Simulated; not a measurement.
# SiIrRu3: one candidate of a structure search

Aim: relax a trial structure of SiIrRu3 and see where it ends.

Computed with an electronic-structure code (DFT PBE, scalar-relativistic, plane waves, PAW, unless a step's input says otherwise).

### 1 The system as given

It takes space group Pm-3m (No. 221, cubic). Conventional cell: a = 3.894 Å, b = 3.894 Å, c = 3.894 Å, α = 90.00°, β = 90.00°, γ = 90.00°. Si (site symmetry m-3m) has 6 Ru at 1.95 Å as nearest neighbours. Ru (site symmetry 4/mmm) has 2 Si at 1.95 Å as nearest neighbours. Ir (site symmetry m-3m) has 12 Ru at 2.75 Å as nearest neighbours.

As a file:

```cif
data_structure
_symmetry_space_group_name_H-M 'Pm-3m'
_symmetry_Int_Tables_number 221
_cell_length_a 3.8941
_cell_length_b 3.8941
_cell_length_c 3.8941
_cell_angle_alpha 90.000
_cell_angle_beta 90.000
_cell_angle_gamma 90.000
_cell_volume 59.05
loop_
_atom_site_label
_atom_site_type_symbol
_atom_site_symmetry_multiplicity
_atom_site_Wyckoff_symbol
_atom_site_fract_x
_atom_site_fract_y
_atom_site_fract_z
_atom_site_occupancy
Si1 Si 1 b 0.50000 0.50000 0.50000 1
Ru1 Ru 3 c 0.50000 0.50000 0.00000 1
Ir1 Ir 1 a 0.00000 0.00000 0.00000 1
```

Recipe of the guess: species swapped into a database cell of LaCrO3 (Pm-3m, No. 221), with Ir on the La sites, Si on the Cr sites and Ru on the O sites. Its size is a rough estimate.

### 2 The guess as it stands, on a coarse mesh

The input, input.yaml:

```yaml
crystal:
  lattice:
    - [3.89410039, 0.0, 0.0]
    - [0.0, 3.89410039, 0.0]
    - [0.0, 0.0, 3.89410039]
  atoms:
    - { symbol: Si, position: [0.5, 0.5, 0.5] }
    - { symbol: Ru, position: [0.5, 0.5, 0.0] }
    - { symbol: Ru, position: [0.0, 0.5, 0.5] }
    - { symbol: Ru, position: [0.5, 0.0, 0.5] }
    - { symbol: Ir, position: [0.0, 0.0, 0.0] }
basis:
  ecutwfc: 420
kpoints:
  mp_grid: { grid: [4, 4, 4] }
hamiltonian:
  xc: pbe
scf:
  occupations: { method: gaussian, width: 0.1 }
  lower_state_search: "off"
output:
  forces: true
  stress: true
  eigenvalues: true
```

Started as:

```sh
dft run input.yaml --threads 1 --pin off --max-ram 2560MiB --backend cpu --events-out ev --progress --plain --runs-dir out
```

The program printed (excerpt; [...] marks lines left out):

```text
[...]
SCF converged after 6 iterations
Free energy (F): -30196.689400 eV
[...]
E sigma→0 (E₀):  -30196.667919 eV
Entropy (-TS):   -0.042963 eV (-8.593 meV/atom)
Fermi energy:    25.142124 eV
[...]
--- Forces (eV/Å), atoms counted from 1 ---
  atom   1  Si     0.00000000    -0.00000000     0.00000000
  atom   2  Ru     0.00000000    -0.00000000     0.00000000
  atom   3  Ru     0.00000000    -0.00000000     0.00000000
  atom   4  Ru     0.00000000    -0.00000000     0.00000000
  atom   5  Ir     0.00000000     0.00000000     0.00000000
[...]
--- Stress (GPa, compression-positive) ---
      112.792810      -0.000000       0.000000
        0.000000     112.792810      -0.000000
        0.000000      -0.000000     112.792810
  P = ⅓ Tr σ = 112.7928 GPa (1127.928 kbar)
--- Band table (eV; the first three rows and the last of 10) ---
[...]
```

Run time: 1.3 s. Hardware: 1 thread of Intel Xeon Platinum 8488C (Sapphire Rapids), shared host; peak memory 0.38 GiB.

Read-out: pressure 112.8 GPa, largest force 0.00 eV/Å, gap on this mesh none (metal). A cheap, loose relaxation comes first.

### 3 Rough relaxation on the coarse mesh

input.yaml, as its differences from that of step 2:

```diff
@@ -24 +24,6 @@
   eigenvalues: true
+relax:
+  adjacent_minimum: "off"
+  f_tol: 0.04
+  max_steps: 70
+  cell: { stress_tol: 0.4 }
```

Started as:

```sh
dft run input.yaml --threads 1 --pin off --max-ram 2560MiB --backend cpu --events-out ev --progress --plain --runs-dir out
```

The program printed:

```text
Warning: RAYON_NUM_THREADS=1 ignored (pool sized by the plan → 1); use --threads N
Engine: dft, x86_64-unknown-linux-gnu
Pseudopotentials: kind: paw
Pseudopotential: Si, paw, valence charge 4, recommended cutoff 420 eV (normal), Si.paw
Pseudopotential: Ru, paw, valence charge 16, recommended cutoff 420 eV (normal), Ru.paw
Pseudopotential: Ir, paw, valence charge 17, recommended cutoff 420 eV (normal), Ir.paw
Functional definition: PBE
  parameter kappa = 0.804
  parameter beta = 0.06672455060314922
  exchange = pbe_x(kappa = kappa, mu = beta*pi^2/3)
  correlation = pbe_c(beta = beta)
Crystal: 5 atoms, lattice volume = 59.050 Å³
Basis set: ecut = 420 eV, 1189 PW (Γ), exchange–correlation on 54×54×54 points (8 copies of the dense FFT grid, shifted against one another)
Bands: 42, of which v1, the nominal top of the filled ones, is band 35 counted from 1 (34 counted from 0)
Symmetry: 48 space group operations
Space group: Pm-3m (ITA 221), of the structure as read, at distance tolerance 3.9e-5 Å
k-points: 10 of 64
Non-local potential: Si, projectors of the file, l = 0: 2, l = 1: 2, l = 2: 2
Non-local potential: Ru, projectors of the file, l = 0: 3, l = 1: 2, l = 2: 2, l = 3: 1
Non-local potential: Ir, projectors of the file, l = 0: 3, l = 1: 2, l = 2: 2, l = 3: 1
PAW form: soft (Blöchl's): semilocal exchange-correlation on the pseudo side does not see the compensation charge
PAW one-centre angular grid: Si, 110 points (default); XC on 64 Gauss nodes
PAW one-centre angular grid: Ru, 590 points (default); XC on 64 Gauss nodes
PAW one-centre angular grid: Ir, 590 points (default); XC on 64 Gauss nodes
Initial density: superposition of atomic densities (neutral atoms: chi_scale 0, normalization atom), corrected by the library's trained network
Initial wavefunctions: pseudopotential atomic-orbital guess
Functional: x = pbe(κ = 0.804, μ = 0.2195149727645171), c = pbe(β = 0.06672455060314922)
SCF iter   1: F=—  HF=-30196.718890 eV  |F-HF|=—  |Δ(HF+E_count)|=         —  Δρ=1.43e-2  dr2=6.46e-2  ethr=1.77e-3  ⟨swp⟩=6.1  Hψ=1626  notcnv=0
preconditioner: auto → Kerker (q_TF=auto, 2.800 Å⁻¹)  [metal: Δε(μ)=0.050 eV  Ē_g=7.521 eV  σ=0.100 eV  W_gap=0.27  n_scr=26 (ndim 8)  ℏωp=29.4 eV  f_vac=0.000  D(μ)=8.48/eV (n_scr^D=122)]
SCF iter   2: F=—  HF=-30196.698297 eV  |F-HF|=—  |Δ(HF+E_count)|=   2.06e-2  Δρ=7.02e-3  dr2=2.07e-2  ethr=9.36e-5  ⟨swp⟩=1.1  Hψ=501  notcnv=0
SCF iter   3: F=—  HF=-30196.689910 eV  |F-HF|=—  |Δ(HF+E_count)|=   8.39e-3  Δρ=1.47e-3  dr2=6.68e-4  ethr=2.99e-5  ⟨swp⟩=2.2  Hψ=661  notcnv=0
SCF iter   4: F=—  HF=-30196.689774 eV  |F-HF|=—  |Δ(HF+E_count)|=   1.35e-4  Δρ=2.96e-4  dr2=6.77e-5  ethr=9.68e-7  ⟨swp⟩=2.2  Hψ=703  notcnv=0
SCF iter   5: F=—  HF=-30196.689401 eV  |F-HF|=—  |Δ(HF+E_count)|=   3.74e-4  Δρ=7.85e-5  dr2=3.38e-6  ethr=9.80e-8  ⟨swp⟩=2.0  Hψ=559  notcnv=0
SCF iter   6: F=-30196.689400 eV  HF=-30196.689400 eV  |F-HF|=4.85e-9  |Δ(HF+E_count)|=   4.50e-7  Δρ=8.15e-6  dr2=2.05e-8  ethr=1.45e-10  ⟨swp⟩=8.1  Hψ=1997  notcnv=0
SCF 1 converged in 6 iterations: F = -30196.689400 eV  dr2 = 2.05e-8
relax step   1: F+E_penalty+E_count = -30196.68940032 eV  Δ(F+E_penalty+E_count) = +0.000e0 eV  max|allowed force component| = 3.437e-29 eV/Å  Δτ_max = 0.0000 Å  P = +112.793 GPa  Ω = 59.050 Å³  (6 SCF iters, dr2 threshold 1.00e-7 eV, accepted)
Crystal: 5 atoms, lattice volume = 68.114 Å³
Basis set: ecut = 420 eV, 1357 PW (Γ), exchange–correlation on 54×54×54 points (8 copies of the dense FFT grid, shifted against one another)
Initial density: handed on by an earlier stage of this run
Initial wavefunctions: those handed on with the density
iter 1 solved again at ethr=1.18e-3 eV; its pass at ethr=3.10e-3 eV (dr2=8.16e-1 eV) is discarded
SCF iter   1: F=—  HF=-30200.984416 eV  |F-HF|=—  |Δ(HF+E_count)|=         —  Δρ=2.31e-2  dr2=8.16e-1  ethr=1.18e-3  ⟨swp⟩=1.0  Hψ=2168  notcnv=0
preconditioner: auto → Kerker (q_TF=auto, 2.734 Å⁻¹)  [metal: Δε(μ)=0.037 eV  Ē_g=6.340 eV  σ=0.100 eV  W_gap=0.21  n_scr=26 (ndim 8)  ℏωp=27.4 eV  f_vac=0.000  D(μ)=9.50/eV (n_scr^D=146)]
SCF iter   2: F=—  HF=-30200.893765 eV  |F-HF|=—  |Δ(HF+E_count)|=   9.07e-2  Δρ=1.27e-2  dr2=2.89e-1  ethr=1.18e-3  ⟨swp⟩=1.7  Hψ=431  notcnv=0
SCF iter   3: F=—  HF=-30200.846364 eV  |F-HF|=—  |Δ(HF+E_count)|=   4.74e-2  Δρ=2.55e-3  dr2=3.30e-3  ethr=4.19e-4  ⟨swp⟩=1.8  Hψ=643  notcnv=0  defer=2
SCF iter   4: F=—  HF=-30200.845352 eV  |F-HF|=—  |Δ(HF+E_count)|=   1.01e-3  Δρ=4.47e-4  dr2=2.40e-4  ethr=4.78e-6  ⟨swp⟩=2.2  Hψ=681  notcnv=0  defer=2
SCF iter   5: F=—  HF=-30200.845038 eV  |F-HF|=—  |Δ(HF+E_count)|=   3.14e-4  Δρ=1.31e-4  dr2=7.43e-6  ethr=3.47e-7  ⟨swp⟩=2.1  Hψ=574  notcnv=0  defer=2
SCF iter   6: F=—  HF=-30200.845037 eV  |F-HF|=—  |Δ(HF+E_count)|=   2.41e-7  Δρ=2.69e-5  dr2=5.12e-7  ethr=7.25e-10  ⟨swp⟩=8.3  Hψ=1842  notcnv=0
SCF iter   7: F=-30200.845037 eV  HF=-30200.845037 eV  |F-HF|=2.53e-9  |Δ(HF+E_count)|=   1.70e-8  Δρ=6.37e-6  dr2=2.54e-8  ethr=7.25e-10  ⟨swp⟩=4.0  Hψ=1242  notcnv=0
SCF 2 converged in 7 iterations: F = -30200.845037 eV  dr2 = 2.54e-8
relax step   2: F+E_penalty+E_count = -30200.84503740 eV  Δ(F+E_penalty+E_count) = -4.156e0 eV  max|allowed force component| = 1.865e-29 eV/Å  Δτ_max = 0.0000 Å  P = +42.177 GPa  Ω = 68.114 Å³  energy of the carried Pulay correction = -5.070e-3 eV  (7 SCF iters, dr2 threshold 5.00e-7 eV, accepted)
Crystal: 5 atoms, lattice volume = 74.968 Å³
Basis set: ecut = 420 eV, 1419 PW (Γ), exchange–correlation on 54×54×54 points (8 copies of the dense FFT grid, shifted against one another)
iter 1 solved again at ethr=4.26e-4 eV; its pass at ethr=3.10e-3 eV (dr2=2.94e-1 eV) is discarded
SCF iter   1: F=—  HF=-30202.017870 eV  |F-HF|=—  |Δ(HF+E_count)|=         —  Δρ=1.44e-2  dr2=3.01e-1  ethr=4.26e-4  ⟨swp⟩=1.0  Hψ=1782  notcnv=0
preconditioner: auto → Kerker (q_TF=auto, 2.691 Å⁻¹)  [metal: Δε(μ)=0.007 eV  Ē_g=5.627 eV  σ=0.100 eV  W_gap=0.04  n_scr=26 (ndim 8)  ℏωp=26.1 eV  f_vac=0.000  D(μ)=12.05/eV (n_scr^D=202)]
SCF iter   2: F=—  HF=-30201.976024 eV  |F-HF|=—  |Δ(HF+E_count)|=   4.18e-2  Δρ=7.80e-3  dr2=1.07e-1  ethr=4.26e-4  ⟨swp⟩=1.1  Hψ=421  notcnv=0
SCF iter   3: F=—  HF=-30201.956662 eV  |F-HF|=—  |Δ(HF+E_count)|=   1.94e-2  Δρ=1.30e-3  dr2=1.62e-3  ethr=1.55e-4  ⟨swp⟩=2.0  Hψ=590  notcnv=0
SCF iter   4: F=—  HF=-30201.956303 eV  |F-HF|=—  |Δ(HF+E_count)|=   3.59e-4  Δρ=2.22e-4  dr2=6.85e-5  ethr=2.35e-6  ⟨swp⟩=2.2  Hψ=765  notcnv=0
SCF iter   5: F=—  HF=-30201.956429 eV  |F-HF|=—  |Δ(HF+E_count)|=   1.25e-4  Δρ=6.53e-5  dr2=2.11e-6  ethr=9.92e-8  ⟨swp⟩=2.1  Hψ=569  notcnv=0
SCF iter   6: F=-30201.956429 eV  HF=-30201.956429 eV  |F-HF|=3.06e-8  |Δ(HF+E_count)|=   2.34e-8  Δρ=1.54e-5  dr2=1.76e-7  ethr=7.25e-10  ⟨swp⟩=7.2  Hψ=1648  notcnv=0
SCF 3 converged in 6 iterations: F = -30201.956429 eV  dr2 = 1.76e-7
relax step   3: F+E_penalty+E_count = -30201.95642875 eV  Δ(F+E_penalty+E_count) = -1.111e0 eV  max|allowed force component| = 1.382e-29 eV/Å  Δτ_max = 0.0000 Å  P = +12.324 GPa  Ω = 74.968 Å³  energy of the carried Pulay correction = -8.452e-3 eV  (6 SCF iters, dr2 threshold 5.00e-7 eV, accepted)
[... 11 lines left out ...]
relax step   4: F+E_penalty+E_count = -30202.08428627 eV  Δ(F+E_penalty+E_count) = -1.279e-1 eV  max|allowed force component| = 8.835e-30 eV/Å  Δτ_max = 0.0000 Å  P = -4.108 GPa  Ω = 80.680 Å³  energy of the carried Pulay correction = -1.102e-2 eV  (6 SCF iters, dr2 threshold 5.00e-7 eV, accepted)
[... 12 lines left out ...]
relax step   5: F+E_penalty+E_count = -30202.10588141 eV  Δ(F+E_penalty+E_count) = -2.160e-2 eV  max|allowed force component| = 2.140e-29 eV/Å  Δτ_max = 0.0000 Å  P = +0.248 GPa  Ω = 78.978 Å³  energy of the carried Pulay correction = -1.028e-2 eV  (6 SCF iters, dr2 threshold 5.00e-7 eV, accepted)
[... 12 lines left out ...]
relax step   6: F+E_penalty+E_count = -30202.16046216 eV  Δ(F+E_penalty+E_count) = -5.458e-2 eV  max|allowed force component| = 7.526e-29 eV/Å  Δτ_max = 0.0000 Å  P = +1.750 GPa  Ω = 78.978 Å³  stress off target by 1.75e0 GPa  SCF on the basis re-selected at this cell (its energy is not comparable with the rows above)  (6 SCF iters)
[... 12 lines left out ...]
relax step   7: F+E_penalty+E_count = -30202.16417390 eV  Δ(F+E_penalty+E_count) = -3.712e-3 eV  max|allowed force component| = 1.047e-29 eV/Å  Δτ_max = 0.0000 Å  P = +0.186 GPa  Ω = 79.636 Å³  energy of the carried Pulay correction = -2.360e-4 eV  (6 SCF iters, dr2 threshold 5.00e-7 eV, accepted)
iter 1 solved again at ethr=2.21e-7 eV; its pass at ethr=3.10e-3 eV (dr2=1.52e-4 eV) is discarded
SCF iter   1: F=—  HF=-30202.164213 eV  |F-HF|=—  |Δ(HF+E_count)|=         —  Δρ=7.36e-5  dr2=1.34e-7  ethr=2.21e-7  ⟨swp⟩=3.0  Hψ=2563  notcnv=0
preconditioner: auto → Kerker (q_TF=auto, 2.664 Å⁻¹)  [metal: Δε(μ)=0.009 eV  Ē_g=5.255 eV  σ=0.100 eV  W_gap=0.05  n_scr=26 (ndim 8)  ℏωp=25.3 eV  f_vac=0.000  D(μ)=12.05/eV (n_scr^D=178)]
SCF iter   2: F=—  HF=-30202.164361 eV  |F-HF|=—  |Δ(HF+E_count)|=   1.47e-4  Δρ=3.76e-5  dr2=3.60e-8  ethr=1.95e-10  ⟨swp⟩=2.6  Hψ=787  notcnv=0
iter 3 did not close the SCF: its close was put off for the readings that it lacked (scf_convergence_deferred on its scf_iter line)
SCF iter   3: F=-30202.164364 eV  HF=-30202.164364 eV  |F-HF|=2.38e-8  |Δ(HF+E_count)|=   3.34e-6  Δρ=3.53e-6  dr2=1.55e-9  ethr=5.21e-11  ⟨swp⟩=2.2  Hψ=763  notcnv=0
iter 4 did not close the SCF: its close was put off for the readings that it lacked (scf_convergence_deferred on its scf_iter line)
SCF iter   4: F=-30202.164364 eV  HF=-30202.164364 eV  |F-HF|=5.09e-11  |Δ(HF+E_count)|=   2.45e-8  Δρ=5.69e-7  dr2=1.50e-10  ethr=2.25e-12  ⟨swp⟩=1.0  Hψ=420  notcnv=0
iter 5 did not close the SCF: its close was put off for the readings that it lacked (scf_convergence_deferred on its scf_iter line)
SCF iter   5: F=-30202.164364 eV  HF=-30202.164364 eV  |F-HF|=0.00e0  |Δ(HF+E_count)|=  1.16e-10  Δρ=1.31e-7  dr2=1.36e-11  ethr=1.00e-12  ⟨swp⟩=1.0  Hψ=420  notcnv=0
iter 6 did not close the SCF: its close was put off for the readings that it lacked (scf_convergence_deferred on its scf_iter line)
SCF iter   6: F=-30202.164364 eV  HF=-30202.164364 eV  |F-HF|=3.64e-12  |Δ(HF+E_count)|=  7.28e-12  Δρ=3.84e-8  dr2=1.42e-12  ethr=1.00e-12  ⟨swp⟩=1.0  Hψ=420  notcnv=0
SCF iter   7: F=-30202.164364 eV  HF=-30202.164364 eV  |F-HF|=1.09e-11  |Δ(HF+E_count)|=  7.28e-12  Δρ=6.89e-9  dr2=4.13e-14  ethr=1.00e-12  ⟨swp⟩=1.1  Hψ=881  notcnv=0
SCF 8 converged in 7 iterations: F = -30202.164364 eV  dr2 = 4.13e-14
relax step   8: F+E_penalty+E_count = -30202.16436395 eV  Δ(F+E_penalty+E_count) = -1.900e-4 eV  max|allowed force component| = 6.441e-30 eV/Å  Δτ_max = 0.0000 Å  P = +0.178 GPa  Ω = 79.636 Å³  stress off target by 1.78e-1 GPa  SCF on the basis re-selected at this cell (its energy is not comparable with the rows above)  (7 SCF iters)
basis re-selected at this cell: Δ(F+E_penalty+E_count) = -1.900e-4 eV, ΔP = -0.008 GPa vs the last step (what re-selecting the basis moved, of the pressure what is left beyond the Pulay correction that the steps carried, after the strain that the cell walked since its last selection, with what the two solves' SCF thresholds leave and, on support functions, any second-order correction that the steps lacked; it is no measure of the basis error at this ecutwfc). This SCF's stress stands 1.78e-1 GPa from its target on what of the cell is left free (relax.cell.stress_tol is 4.00e-1 GPa) and its largest allowed force component is 6.44e-30 eV/Å (relax.f_tol is 4.00e-2 eV/Å): within both
SCF converged after 7 iterations
Free energy (F): -30202.164364 eV
Harris-Foulkes:  -30202.164364 eV  (|F-HF|=1.09e-11)
Internal energy: -30202.104135 eV  (E = F + TS)
E sigma→0 (E₀):  -30202.134249 eV
Entropy (-TS):   -0.060229 eV (-12.046 meV/atom)
Fermi energy:    17.306183 eV
--- Per-component energies (eV) ---
  E_band       = -594.106620
  E_kinetic    = 2209.344219
  E_local      = -6239.882000  (includes V_loc(G=0)·N_el)
  E_nonlocal   = 1138.151292
  E_hartree    = 2130.934206
  E_xc         = -891.872799
  E_vxc        = -1060.059060  (∫ρ·V_xc dr)
  E_paw        = -20121.571521  (= ΣΔE_a)
  E_vpaw       = -903.529074  (= ΣTr[D̂ρ^β])
  E_aug_tail   = -0.000405  (compensation charges beyond the density's cutoff)
  E_ewald      = -8427.207127
  E_smearing   = -0.060229  (= −TS)
  E_closure    = -0.000000  (closes the sum)
  Σ components = -30202.164364   (vs F -30202.164364, Δ=0.00e0)
--- Forces (eV/Å), atoms counted from 1 ---
  atom   1  Si     0.00000000    -0.00000000     0.00000000
  atom   2  Ru    -0.00000000     0.00000000     0.00000000
  atom   3  Ru    -0.00000000    -0.00000000     0.00000000
  atom   4  Ru    -0.00000000    -0.00000000     0.00000000
  atom   5  Ir     0.00000000    -0.00000000     0.00000000
  max |Σ_I F_I| component: 1.51e-29 eV/Å
--- Stress (GPa, compression-positive) ---
        0.178073       0.000000       0.000000
        0.000000       0.178073      -0.000000
        0.000000      -0.000000       0.178073
  P = ⅓ Tr σ = 0.1781 GPa (1.781 kbar)
--- Band table (eV; the first three rows and the last of 10) ---
  k-point 0: bands = ["-74.3494", "-55.2980", "-55.2616", "-55.2616", "-31.1798", "-31.1798", "-31.1798", "-25.5799", "-25.5799", "-25.5799", "-25.1853", "-25.1853", "-25.1853", "-25.1819", "-25.1819", "-25.1819", "6.2423", "11.3485", "12.6652", "12.6652", "12.6652", "13.1526", "13.1526", "15.0455", "15.0455", "15.0455", "15.3938", "15.3938", "16.4509", "16.4509", "16.4509", "17.4551", "17.4551", "17.8807", "17.8807", "17.8807", "17.9788", "18.2710", "18.2710", "18.2710", "23.4884", "23.5363"]
  k-point 1: bands = ["-74.3494", "-55.2932", "-55.2657", "-55.2616", "-31.1798", "-31.1795", "-31.1795", "-25.5721", "-25.5721", "-25.5707", "-25.2002", "-25.1923", "-25.1923", "-25.1863", "-25.1837", "-25.1837", "6.7095", "11.7550", "12.8845", "12.9389", "12.9389", "13.2977", "13.5273", "13.6623", "14.7086", "15.2024", "15.2024", "15.3816", "15.3816", "15.4424", "16.4404", "17.0894", "17.3023", "17.4401", "17.4401", "17.6161", "17.8817", "18.2730", "19.3398", "19.3398", "22.4239", "23.9574"]
  k-point 2: bands = ["-74.3494", "-55.2859", "-55.2723", "-55.2615", "-31.1799", "-31.1793", "-31.1793", "-25.5639", "-25.5639", "-25.5605", "-25.2196", "-25.2008", "-25.2008", "-25.1873", "-25.1843", "-25.1843", "7.3453", "11.5578", "13.0599", "13.2210", "13.5064", "13.5064", "13.6922", "14.0358", "14.1847", "14.1847", "14.2588", "15.4690", "15.9412", "16.0761", "16.0761", "16.1738", "16.3437", "16.3437", "16.8904", "17.3781", "17.8826", "18.2751", "20.4285", "20.4285", "22.6477", "23.6684"]
  k-point 9: bands = ["-74.3494", "-55.2722", "-55.2722", "-55.2722", "-31.1811", "-31.1811", "-31.1811", "-25.7720", "-25.4523", "-25.4523", "-25.2873", "-25.2873", "-25.2873", "-25.1161", "-25.1161", "-25.1161", "10.6151", "10.6545", "10.6545", "10.6545", "12.6180", "14.0642", "14.0642", "14.0642", "15.1988", "15.1988", "15.1988", "15.3337", "15.3337", "17.3656", "17.3656", "17.3656", "17.3948", "17.3948", "17.3948", "17.7548", "17.7548", "17.7548", "17.9845", "17.9845", "21.5838", "22.0932"]
--- Relaxed structure (6 steps of the walk, 6 accepted, 2 SCFs on fresh bases) ---
  F+E_penalty+E_count = -30202.16436395 eV   max|allowed force component| = 6.441e-30 eV/Å   (the final SCF, on the basis selected at the relaxed cell)
  cell:  # Å, volume = 79.6355 Å³
    - [4.30231566433429, 4.000316988654321e-33, 1.5728427879162425e-33]
    - [4.000316988654321e-33, 4.30231566433429, 1.2839532962581572e-34]
    - [1.0592614694129797e-33, 1.2839532962581572e-34, 4.302315664334289]
  atoms:
    - { symbol: Si, position: [0.5, 0.5, 0.5000000000000001] }
    - { symbol: Ru, position: [0.5, 0.5, -1.5455510832934138e-37] }
    - { symbol: Ru, position: [3.091102166488256e-37, 0.5, 0.5000000000000001] }
    - { symbol: Ru, position: [0.5, -2.1637715166233012e-36, 0.5000000000000001] }
    - { symbol: Ir, position: [-7.21257172182242e-37, 3.2456572749116453e-36, 1.0303673888778268e-37] }
```

Wall time 12 s (1 thread of Intel Xeon Platinum 8488C (Sapphire Rapids), shared host); peak memory 0.43 GiB.

The steps of the relaxation:

```csv
step,E - E(step 1) (eV/cell),largest force component (eV/Å),pressure (GPa),volume (Å³)
1,0.0000,0.0000,112.79,59.05
2,-4.1556,0.0000,42.18,68.11
3,-5.2670,0.0000,12.32,74.97
4,-5.3949,0.0000,-4.11,80.68
5,-5.4165,0.0000,0.25,78.98
6,-5.4711,0.0000,1.75,78.98
7,-5.4748,0.0000,0.19,79.64
8,-5.4750,0.0000,0.18,79.64
```

Step 1 is the start. Steps 6, 8 each repeat the geometry before them on a plane-wave basis chosen anew, so the energy can jump there without any move.

|  | before | after | change |
| --- | --- | --- | --- |
| a (Å) | 3.894 | 4.302 | +10.5 % |
| b (Å) | 3.894 | 4.302 | +10.5 % |
| c (Å) | 3.894 | 4.302 | +10.5 % |
| volume (Å³/atom) | 11.81 | 15.93 | +34.9 % |
| shortest distance (Å) | 1.947 | 2.151 | +10.5 % |
| space group (0.01 Å) | Pm-3m | Pm-3m | same |

The run keeps the 48 symmetry operations of the start, so it could not have lowered the symmetry.

(Continued in part 2 of 2.)
